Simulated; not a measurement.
# RbNiF3: which structure is lowest, part 3 of 4

2 trial structures of RbNiF3 are relaxed, then compared.

DFT PBE, scalar-relativistic, plane waves, PAW.

### 6 Probe: one point at the start (candidate B)

input.yaml reads:

```yaml
crystal:
  lattice:
    - [6.0993567393, 0.0, 0.0]
    - [-3.0496783696, 5.2821978829, 0.0]
    - [0.0, 0.0, 5.2109957222]
  atoms:
    - { symbol: Rb, position: [0.3333333333, 0.6666666667, 0.75] }
    - { symbol: Rb, position: [0.6666666667, 0.3333333333, 0.25] }
    - { symbol: Ni, position: [0.0, 0.0, 0.5], spin: 2.0 }
    - { symbol: Ni, position: [0.0, 0.0, 0.0], spin: 2.0 }
    - { symbol: F, position: [0.146, 0.2919999999, 0.25] }
    - { symbol: F, position: [0.854, 0.146, 0.75] }
    - { symbol: F, position: [0.854, 0.7080000001, 0.75] }
    - { symbol: F, position: [0.146, 0.854, 0.25] }
    - { symbol: F, position: [0.7080000001, 0.854, 0.25] }
    - { symbol: F, position: [0.2919999999, 0.146, 0.75] }
basis:
  ecutwfc: 420
kpoints:
  mp_grid: { grid: [6, 6, 4] }
hamiltonian:
  xc: pbe
scf:
  occupations: { method: gaussian, width: 0.1 }
  lower_state_search: "off"
output:
  forces: true
  stress: true
  eigenvalues: true
  populations: true
magnetization:
  spin_polarized: true
```

On the command line:

```sh
> dft run input.yaml --threads 1 --pin off --max-ram 2560MiB --backend cpu --events-out ev --progress --plain --runs-dir out
```

Standard output:

```text
[... 49 lines left out ...]
SCF 1 converged in 13 iterations: F = -23069.223320 eV  dr2 = 3.48e-9
SCF converged after 13 iterations
an eigenvalue changed by more than its tolerance at an iteration that met the thresholds in force, so the SCF went on 1 time: the last check found none over its tolerance
Magnetization: 4.0000 μB (50.0000 up, 46.0000 down)
Absolute magnetization: 4.1109 μB (∫|ρ↑−ρ↓|, with the PAW one-centre terms)
Spin contamination: 0.0035 ħ² per cell (⟨S²⟩ above its minimum at these occupations)
Per-site moments (μB) at R_I (Å): [(0.0012754570779479754, 1.26121202225669), (0.0012754570779480788, 1.2612120222566898), (1.6257710826807066, 0.8328167655916812), (1.6257710826807052, 0.8328167655916812), (0.10449982781534752, 0.8328167655916815), (0.10449982781534767, 0.8328167655916813), (0.10449982781534757, 0.8328167655916813), (0.1044998278153475, 0.8328167655916813), (0.10449982781534747, 0.8328167655916812), (0.10449982781534757, 0.8328167655916813)]
Free energy (F): -23069.223320 eV
Harris-Foulkes:  -23069.223320 eV  (|F-HF|=4.10e-9)
Internal energy: -23069.223320 eV  (E = F + TS)
E sigma→0 (E₀):  -23069.223320 eV
Fermi energy:    5.699431 eV
--- Per-component energies (eV) ---
  E_band       = -1372.202165
  E_kinetic    = 2173.758280
  E_local      = -18112.399946  (includes V_loc(G=0)·N_el)
  E_nonlocal   = 2076.270110
  E_hartree    = 7560.544448
  E_xc         = -904.872622
  E_vxc        = -1099.627843  (∫ρ·V_xc dr)
  E_paw        = -9705.880449  (= ΣΔE_a)
  E_vpaw       = -1531.305484  (= ΣTr[D̂ρ^β])
  E_aug_tail   = 0.014021  (compensation charges beyond the density's cutoff)
  E_ewald      = -6156.657161
  E_smearing   = -0.000000  (= −TS)
  E_closure    = -0.000000  (closes the sum)
  Σ components = -23069.223320   (vs F -23069.223320, Δ=0.00e0)
--- Forces (eV/Å), atoms counted from 1 ---
  atom   1  Rb    -0.00000000     0.00000000     0.00000000
  atom   2  Rb    -0.00000000    -0.00000000     0.00000000
  atom   3  Ni     0.00000000     0.00000000    -0.00000000
  atom   4  Ni    -0.00000000    -0.00000000     0.00000000
  atom   5  F      0.00000000     0.20951549     0.00000000
  atom   6  F     -0.18144574     0.10475775     0.00000000
  atom   7  F     -0.00000000    -0.20951549     0.00000000
  atom   8  F      0.18144574    -0.10475775     0.00000000
  atom   9  F     -0.18144574    -0.10475775     0.00000000
  atom  10  F      0.18144574     0.10475775     0.00000000
  max |Σ_I F_I| component: 2.78e-17 eV/Å
--- Stress (GPa, compression-positive) ---
        0.704136       0.000000       0.000000
        0.000000       0.704136       0.000000
        0.000000       0.000000       1.688268
  P = ⅓ Tr σ = 1.0322 GPa (10.322 kbar)
--- Band table (eV; the first three rows and the last of 42) ---
  k-point 0 ↑: bands = ["-99.2489", "-99.2430", "-59.8063", "-59.7375", "-59.5666", "-59.5666", "-59.5595", "-59.5595", "-20.7223", "-20.6777", "-18.2085", "-17.8675", "-17.7270", "-17.7270", "-17.6837", "-17.6837", "-4.9597", "-4.9597", "-4.9255", "-4.7728", "-4.7728", "-4.7123", "-1.7138", "-0.9770", "-0.6120", "-0.5687", "-0.5687", "-0.3393", "-0.3393", "0.1475", "0.1475", "0.4996", "0.4996", "0.6297", "0.6297", "1.1580", "1.4353", "1.4519", "1.4519", "1.7800", "2.8103", "3.1979", "3.1979", "3.6474", "3.6474", "3.9202", "4.0119", "4.0119", "4.1344", "4.1344", "8.0240", "11.5249", "12.1864", "12.1864", "12.3912", "12.3912", "12.7304", "12.7304", "13.2291", "14.2109"]
  k-point 1 ↑: bands = ["-99.2480", "-99.2438", "-59.7963", "-59.7476", "-59.5656", "-59.5656", "-59.5605", "-59.5605", "-20.7141", "-20.6827", "-18.1625", "-17.9215", "-17.7204", "-17.7204", "-17.6898", "-17.6898", "-4.9392", "-4.9392", "-4.8959", "-4.8075", "-4.8075", "-4.7556", "-1.5401", "-1.0228", "-0.4982", "-0.4982", "-0.4847", "-0.3568", "-0.3568", "-0.0280", "-0.0280", "0.3101", "0.3101", "0.7000", "0.9806", "0.9806", "1.4778", "1.4778", "1.4844", "1.7278", "3.0346", "3.3319", "3.3319", "3.6060", "3.6060", "3.7755", "3.9662", "3.9662", "4.0669", "4.0669", "8.6841", "11.3750", "11.5397", "11.5397", "12.2449", "12.2449", "13.3525", "13.5180", "13.5180", "13.5663"]
  k-point 2 ↑: bands = ["-99.2459", "-99.2459", "-59.7720", "-59.7720", "-59.5630", "-59.5630", "-59.5630", "-59.5630", "-20.6967", "-20.6967", "-18.0459", "-18.0459", "-17.7048", "-17.7048", "-17.7048", "-17.7048", "-4.8805", "-4.8805", "-4.8805", "-4.8805", "-4.8325", "-4.8325", "-1.2041", "-1.2041", "-0.3908", "-0.3908", "-0.3908", "-0.3908", "-0.0502", "-0.0502", "-0.0044", "-0.0044", "-0.0044", "-0.0044", "1.3808", "1.3808", "1.3808", "1.3808", "1.6046", "1.6046", "3.4306", "3.4306", "3.5109", "3.5109", "3.5109", "3.5109", "3.9530", "3.9530", "3.9530", "3.9530", "10.1723", "10.1723", "11.6013", "11.6013", "11.6013", "11.6013", "13.5037", "13.5037", "14.6110", "14.6110"]
  k-point 20 ↓: bands = ["-97.1044", "-97.1044", "-57.6165", "-57.6165", "-57.5105", "-57.5105", "-57.5105", "-57.5105", "-20.6893", "-20.6893", "-17.8408", "-17.8408", "-17.5294", "-17.5294", "-17.4977", "-17.4977", "-4.8945", "-4.8945", "-4.7777", "-4.7777", "-4.7203", "-4.7203", "-0.8348", "-0.8348", "-0.0528", "-0.0528", "0.0734", "0.0734", "0.2814", "0.2814", "0.3476", "0.3476", "0.4478", "0.4478", "1.3960", "1.3960", "1.4561", "1.4561", "1.5670", "1.5670", "4.3625", "4.3625", "4.4370", "4.4370", "4.4500", "4.4500", "6.4860", "6.4860", "6.5142", "6.5142", "11.3995", "11.3995", "11.6484", "11.6484", "12.4312", "12.4312", "13.0645", "13.0645", "14.2104", "14.2104"]
--- Löwdin populations: 10 sites ---
  site symbol       q [e]    m [muB]
     0     Rb      8.1503     0.0022
     1     Rb      8.1503     0.0022
     2     Ni     16.7680     1.6221
     3     Ni     16.7680     1.6221
     4      F      7.6383     0.1260
     5      F      7.6383     0.1260
     6      F      7.6383     0.1260
     7      F      7.6383     0.1260
     8      F      7.6383     0.1260
     9      F      7.6383     0.1260
  spilling = 0.003476 (of n_electrons = 96.000000)
```

Wall time 37 s (1 thread of Arm Neoverse V2, shared host); peak memory 0.62 GiB.

By site:

```
atom  moment in the atom's sphere (μB)  Löwdin electrons
 Rb1                              0.00              8.15
 Rb2                              0.00              8.15
 Ni3                              1.63             16.77
 Ni4                              1.63             16.77
  F5                              0.10              7.64
  F6                              0.10              7.64
  F7                              0.10              7.64
  F8                              0.10              7.64
  F9                              0.10              7.64
 F10                              0.10              7.64
```

The Löwdin counts miss 0.33 of the 96 electrons, which the atomic orbitals do not span, so they are no charges.

Read-out: pressure 1.0 GPa, largest force 0.21 eV/Å, gap on this mesh 1.54 eV. By this gap the next run takes a mesh of 6×6×6 and a smearing of 0.02 eV.

[end of part 3 of 4]
